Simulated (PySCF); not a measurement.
# BFH₇PSi₂: runs on many settings, part 2 of 2

PySCF 2.14.0. Atoms count from 0.

### Step 4. Nuclear shieldings: KT3/pcSseg-1

Job settings and geometry (Å):

```
{"job": {"kind": "nmr", "xc": "KT3", "basis": "pcSseg-1", "pop": false, "scf": {"guess": "sap"}}, "charge": 0, "multiplicity": 1}
B     -0.013007     2.028298    -0.212532
P      0.149910     0.290539    -0.707366
Si     1.806011    -0.699241     0.410069
Si    -1.769227    -0.739518    -0.318239
F     -1.545823    -2.278209    -0.729755
H      0.950100     2.633056     0.059530
H     -1.054582     2.556192    -0.281352
H      1.589082    -0.660340     1.862291
H      3.032416     0.021100     0.069528
H      1.841239    -2.084168    -0.051283
H     -2.176728    -0.824191     1.081512
H     -2.808193    -0.244202    -1.208430
```

Level: GIAO KT3/pcSseg-1 NMR shielding, non-relativistic, gas phase.

What it wrote:

```text
final grid: 96200 points
cycle   1  E = -1056.8903444968  dE =  3.772e-01  |g| = 1.617e+00  |ddm| = 4.830e+00
cycle   2  E = -1049.5471363948  dE =  7.343e+00  |g| = 5.410e+00  |ddm| = 7.135e+00
cycle   3  E = -1057.2574938568  dE = -7.710e+00  |g| = 1.595e+00  |ddm| = 5.485e+00
cycle   4  E = -1058.0002806417  dE = -7.428e-01  |g| = 6.537e-01  |ddm| = 1.975e+00
cycle   5  E = -1058.0865349103  dE = -8.625e-02  |g| = 2.054e-01  |ddm| = 9.649e-01
cycle   6  E = -1058.0986513764  dE = -1.212e-02  |g| = 1.062e-01  |ddm| = 4.458e-01
cycle   7  E = -1058.1021066045  dE = -3.455e-03  |g| = 1.968e-02  |ddm| = 1.658e-01
cycle   8  E = -1058.1022327721  dE = -1.262e-04  |g| = 7.324e-03  |ddm| = 3.856e-02
cycle   9  E = -1058.1022493287  dE = -1.656e-05  |g| = 1.047e-03  |ddm| = 1.108e-02
cycle  10  E = -1058.1022496979  dE = -3.693e-07  |g| = 2.930e-04  |ddm| = 2.133e-03
cycle  11  E = -1058.1022497252  dE = -2.723e-08  |g| = 8.160e-05  |ddm| = 6.229e-04
cycle  12  E = -1058.1022497276  dE = -2.409e-09  |g| = 2.401e-05  |ddm| = 1.746e-04
cycle  13  E = -1058.1022497278  dE = -2.142e-10  |g| = 3.381e-06  |ddm| = 4.441e-05
converged SCF energy = -1058.1022497278

GIAO shielding tensors (ppm)
atom      isotropic    diamagn.    paramagn.     s11        s22        s33       span
  0 B       34.224     198.671    -164.448    -58.667     12.151    149.187    207.854
  1 P      478.951     975.543    -496.592    303.300    525.795    607.758    304.458
  2 Si     447.020     882.542    -435.522    426.718    439.251    475.090     48.371
  3 Si     360.320     880.223    -519.904    303.229    346.679    431.052    127.823
  4 F      386.937     469.618     -82.681    348.427    387.668    424.715     76.287
  5 H       24.185      30.672      -6.487     16.014     27.184     29.357     13.343
  6 H       24.189      30.589      -6.400     15.960     27.237     29.370     13.410
  7 H       27.332      29.891      -2.559     23.597     25.570     32.828      9.231
  8 H       27.286      29.608      -2.322     24.037     25.179     32.640      8.603
  9 H       27.489      29.840      -2.352     23.570     26.279     32.617      9.047
 10 H       25.913      29.650      -3.737     22.344     24.851     30.542      8.198
 11 H       25.900      29.025      -3.125     22.523     24.262     30.915      8.392
```

Run time: 11 s. Hardware: 1 thread of AMD EPYC 9R45, shared host; peak memory 0.63 GiB.

The references, computed at this level on geometries of the same kind, shield at (ppm): ¹H TMS 31.76, ²⁹Si TMS 361.7, ¹⁹F CFCl3 142.4, ³¹P PH3 612.2, ¹¹B BF3·OEt2 100.0. Their shielding less the atom's gives the shift. The references are single molecules in the gas phase, so shifts against H2O, NH3, PH3, H3PO4 or CFCl3 are not on the usual liquid scales and can be off by tens of ppm. Atoms listed in one row are averaged.

| atoms | environment | σ (ppm) | δ (ppm) |
| --- | --- | --- | --- |
| H5, H6 | hydrogen on a boron bonded to P | 24.19 | 7.57 |
| H10, H11 | hydrogen on a silicon bonded to F, P | 25.91 | 5.85 |
| H7, H8, H9 | hydrogen on a silicon bonded to P | 27.37 | 4.39 |
| B0 | boron bonded to P, 2 H | 34.2 | 65.8 |
| P1 | phosphorus bonded to B, 2 Si | 479.0 | 133.2 |
| Si3 | silicon bonded to F, P, 2 H | 360.3 | 1.4 |
| Si2 | silicon bonded to P, 3 H | 447.0 | -85.3 |
| F4 | fluorine bonded to Si | 386.9 | -244.6 |

### Step 5. Shielding tensors: OLYP/pcSseg-1

The job, as its differences from that of step 4:

```diff
@@ -1,2 +1,2 @@
-{"job": {"kind": "nmr", "xc": "KT3", "basis": "pcSseg-1", "pop": false, "scf": {"guess": "sap"}}, "charge": 0, "multiplicity": 1}
+{"job": {"kind": "nmr", "xc": "OLYP", "basis": "pcSseg-1", "pop": false, "scf": {"guess": "vsap"}, "grid": 4}, "charge": 0, "multiplicity": 1}
 B     -0.013007     2.028298    -0.212532
```

With the program's defaults for keys left out, this is: GIAO OLYP/pcSseg-1 NMR shielding, non-relativistic, gas phase.

What it wrote:

```text
final grid: 253808 points
cycle   1  E = -1045.3078878364  dE =  2.759e+00  |g| = 2.448e+00  |ddm| = 1.912e+01
cycle   2  E = -1018.7500414197  dE =  2.656e+01  |g| = 8.459e+00  |ddm| = 2.173e+01
cycle   3  E = -1040.4126080564  dE = -2.166e+01  |g| = 4.406e+00  |ddm| = 1.018e+01
cycle   4  E = -1047.2024132801  dE = -6.790e+00  |g| = 2.077e+00  |ddm| = 7.073e+00
cycle   5  E = -1048.9445313048  dE = -1.742e+00  |g| = 9.780e-01  |ddm| = 2.980e+00
cycle   6  E = -1049.1602002316  dE = -2.157e-01  |g| = 3.387e-01  |ddm| = 1.485e+00
cycle   7  E = -1049.1853441826  dE = -2.514e-02  |g| = 1.198e-01  |ddm| = 4.952e-01
cycle   8  E = -1049.1903514805  dE = -5.007e-03  |g| = 5.979e-02  |ddm| = 2.608e-01
cycle   9  E = -1049.1910463666  dE = -6.949e-04  |g| = 1.940e-02  |ddm| = 8.806e-02
cycle  10  E = -1049.1911479597  dE = -1.016e-04  |g| = 9.249e-03  |ddm| = 4.023e-02
cycle  11  E = -1049.1911805831  dE = -3.262e-05  |g| = 2.092e-03  |ddm| = 1.574e-02
cycle  12  E = -1049.1911821320  dE = -1.549e-06  |g| = 5.065e-04  |ddm| = 4.053e-03
cycle  13  E = -1049.1911822018  dE = -6.976e-08  |g| = 1.255e-04  |ddm| = 8.153e-04
cycle  14  E = -1049.1911822066  dE = -4.822e-09  |g| = 2.530e-05  |ddm| = 2.260e-04
cycle  15  E = -1049.1911822067  dE = -1.578e-10  |g| = 1.232e-05  |ddm| = 5.689e-05
converged SCF energy = -1049.1911822067

GIAO shielding tensors (ppm)
atom      isotropic    diamagn.    paramagn.     s11        s22        s33       span
  0 B       28.380     197.697    -169.317    -68.056      4.776    148.419    216.475
  1 P      458.473     973.970    -515.496    273.209    510.696    591.514    318.305
  2 Si     431.377     881.107    -449.731    410.429    422.620    461.081     50.652
  3 Si     343.912     878.700    -534.788    286.384    329.790    415.563    129.179
  4 F      385.088     468.526     -83.438    346.085    385.983    423.196     77.110
  5 H       23.936      30.559      -6.623     15.420     27.166     29.221     13.801
  6 H       23.936      30.470      -6.534     15.360     27.244     29.205     13.845
  7 H       27.223      29.728      -2.505     23.535     25.451     32.682      9.148
  8 H       27.171      29.500      -2.329     23.952     25.090     32.472      8.521
  9 H       27.376      29.710      -2.334     23.480     26.178     32.469      8.989
 10 H       25.778      29.517      -3.739     22.227     24.727     30.381      8.154
 11 H       25.759      28.937      -3.178     22.393     24.150     30.734      8.341
```

Wall time 22 s (1 thread of AMD EPYC 9R45, shared host); peak memory 0.64 GiB.

This run: δ B0 69.0, P1 143.6, Si3 0.7, Si2 -86.8, H5 7.81, H10 5.97 ppm (means over like atoms).

### Step 6. Nuclear shieldings: PBE0/STO-3G

The job, as its differences from that of step 5:

```diff
@@ -1,2 +1,2 @@
-{"job": {"kind": "nmr", "xc": "OLYP", "basis": "pcSseg-1", "pop": false, "scf": {"guess": "vsap"}, "grid": 4}, "charge": 0, "multiplicity": 1}
+{"job": {"kind": "nmr", "xc": "PBE0", "basis": "STO-3G", "pop": true, "grid": 3}, "charge": 0, "multiplicity": 1}
 B     -0.013007     2.028298    -0.212532
```

With the program's defaults for keys left out, this is: GIAO PBE0/STO-3G NMR shielding, non-relativistic, gas phase.

What it wrote:

```text
coarse grid: 11384 points
cycle   1  E = -1036.4167109114  dE = -2.880e-01  |g| = 4.165e-01  |ddm| = 3.864e+00
cycle   2  E = -1036.3935000485  dE =  2.321e-02  |g| = 5.601e-01  |ddm| = 1.673e+00
cycle   3  E = -1036.5005115309  dE = -1.070e-01  |g| = 4.441e-02  |ddm| = 8.963e-01
cycle   4  E = -1036.5012985391  dE = -7.870e-04  |g| = 1.429e-02  |ddm| = 1.148e-01
cycle   5  E = -1036.5013900143  dE = -9.148e-05  |g| = 1.786e-03  |ddm| = 3.076e-02
cycle   6  E = -1036.5013910432  dE = -1.029e-06  |g| = 8.988e-04  |ddm| = 4.671e-03
final grid: 154504 points
cycle   7  E = -1036.4532404966  dE =  2.617e-06  |g| = 6.015e-03  |ddm| = 1.861e-02
cycle   8  E = -1036.4532270744  dE =  1.342e-05  |g| = 8.232e-03  |ddm| = 2.489e-02
cycle   9  E = -1036.4532555474  dE = -2.847e-05  |g| = 1.561e-04  |ddm| = 1.460e-02
cycle  10  E = -1036.4532555577  dE = -1.023e-08  |g| = 3.428e-05  |ddm| = 3.393e-04
cycle  11  E = -1036.4532555581  dE = -4.802e-10  |g| = 7.642e-06  |ddm| = 7.072e-05
converged SCF energy = -1036.4532555581

GIAO shielding tensors (ppm)
atom      isotropic    diamagn.    paramagn.     s11        s22        s33       span
  0 B       45.139     200.386    -155.246    -68.058     38.053    165.423    233.481
  1 P      705.424     962.093    -256.669    514.901    760.433    840.937    326.036
  2 Si     589.796     870.903    -281.106    561.964    574.658    632.767     70.803
  3 Si     535.400     869.766    -334.366    446.317    526.069    633.813    187.496
  4 F      543.370     455.050      88.319    328.842    629.091    672.175    343.333
  5 H       25.756      32.883      -7.127     16.981     28.465     31.822     14.841
  6 H       25.749      32.934      -7.185     16.869     28.535     31.842     14.973
  7 H       31.149      32.640      -1.492     27.392     28.582     37.472     10.080
  8 H       30.662      31.257      -0.596     26.687     28.024     37.275     10.589
  9 H       31.059      31.763      -0.704     26.553     29.289     37.336     10.783
 10 H       30.331      32.904      -2.574     26.565     27.621     36.807     10.242
 11 H       29.878      31.492      -1.614     25.701     27.300     36.633     10.932
```

Wall time 2.5 s (1 thread of AMD EPYC 9R45, shared host); peak memory 0.42 GiB.

In short: δ B0 84.1, P1 31.5, Si3 -26.7, Si2 -81.1, H5 7.27, H10 2.91 ppm (means over like atoms).

### Step 7. Side by side: spin-spin couplings

Couplings (Hz), each a mean over the pairs like the one named, with basis size and wall time:

| run | Si3–F4 | Si3–H10 | Si2–H7 | B0–H5 | B0–P1 | P1–F4 | F4–H10 | functions | time |
| --- | --- | --- | --- | --- | --- | --- | --- | --- | --- |
| PBE0/cc-pVDZ in cyclohexane | 276.1 | -218.0 | -195.9 | 119.9 | 88.3 | 56.9 | 32.2 | 117 | 11 s |
| KT3/aug-cc-pVDZ | 267.8 | -213.7 | -190.8 | 130.0 | 59.1 | 55.6 | 32.3 | 190 | 20 s |

### Step 8. Run by run: NMR shifts

Shifts (ppm) of some atoms, chosen among heavy atoms and hydrogens apart, means over like atoms, with basis size and wall time:

| run | H10 | H7 | B0 | P1 | Si3 | Si2 | F4 | functions | time |
| --- | --- | --- | --- | --- | --- | --- | --- | --- | --- |
| KT3/pcSseg-1 | 5.85 | 4.39 | 65.8 | 133.2 | 1.4 | -85.3 | -244.6 | 141 | 11 s |
| OLYP/pcSseg-1 | 5.97 | 4.49 | 69.0 | 143.6 | 0.7 | -86.8 | -237.2 | 141 | 22 s |
| PBE0/STO-3G | 2.91 | 2.06 | 84.1 | 31.5 | -26.7 | -81.1 | -246.3 | 44 | 2.5 s |

### Step 9. Results

The summary covers parts 1 to 2.

| quantity | value |
| --- | --- |
| largest coupling of the table (PBE0/cc-pVDZ) | ¹J(Si,F) Si3–F4, 276.1 Hz |
| ¹H shifts against TMS (KT3/pcSseg-1, means over atoms taken as alike) | 7.57, 5.85, 4.39 ppm |
| ¹¹B shifts against BF3·OEt2 (KT3/pcSseg-1) | 65.8 ppm |
| ³¹P shifts against PH3 (KT3/pcSseg-1) | 133.2 ppm |
| ²⁹Si shifts against TMS (KT3/pcSseg-1) | 1.4, -85.3 ppm |
| ¹⁹F shifts against CFCl3 (KT3/pcSseg-1) | -244.6 ppm |
| range of J(Si3,F4), mean over like pairs | 267.8 to 276.1 Hz |
| range of the shift of P1 (minimal bases aside) | 133.2 to 143.6 ppm |
| property runs in this session | 5, of which 0 failed and 1 gave unsound results |

In words: Single values in the summary come from the first sound run of each kind (PBE0/cc-pVDZ; KT3/pcSseg-1), which need not be the best level. Of the pairs tabulated at PBE0/cc-pVDZ, Si3–F4 couples most strongly (276.1 Hz; Fermi contact 231.7 Hz). Couplings across rotatable bonds belong to this one conformer; where others are populated, the observed values are averages. At KT3/pcSseg-1: The largest span, 304 ppm, is at P1, where the paramagnetic term is -497 ppm. The coupling Si3–F4, as a mean over pairs of its kind, runs from 267.8 Hz (KT3/aug-cc-pVDZ) to 276.1 Hz (PBE0/cc-pVDZ in cyclohexane). Leaving out the minimal-basis runs, which are unusable for shieldings: Across the 2 runs the shift of P1 moves most, between 133.2 (KT3/pcSseg-1) and 143.6 ppm (OLYP/pcSseg-1). Couplings from bases without tight functions are rough.
